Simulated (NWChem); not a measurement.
```csv
,SMILES,formula,geometry optimised at
A,[Si]=S,"SiS, singlet",PBE0/def2-SVP
B,ClB(Cl)B(Cl)Cl,B2Cl4,PBE0/def2-SVP
C,C1=CCC=C1,C5H6,PBE0/def2-SVP
D,C(C)(C)N,C3H9N,PBE0/def2-SVP
```

Rank by dipole moment, lowest first, as NWChem gives it at B3LYP/6-31+G*. Flexible species stand in one conformer each, which need not be the lowest.

B (0.00 D), C (0.52 D), D (1.43 D), A (1.91 D)
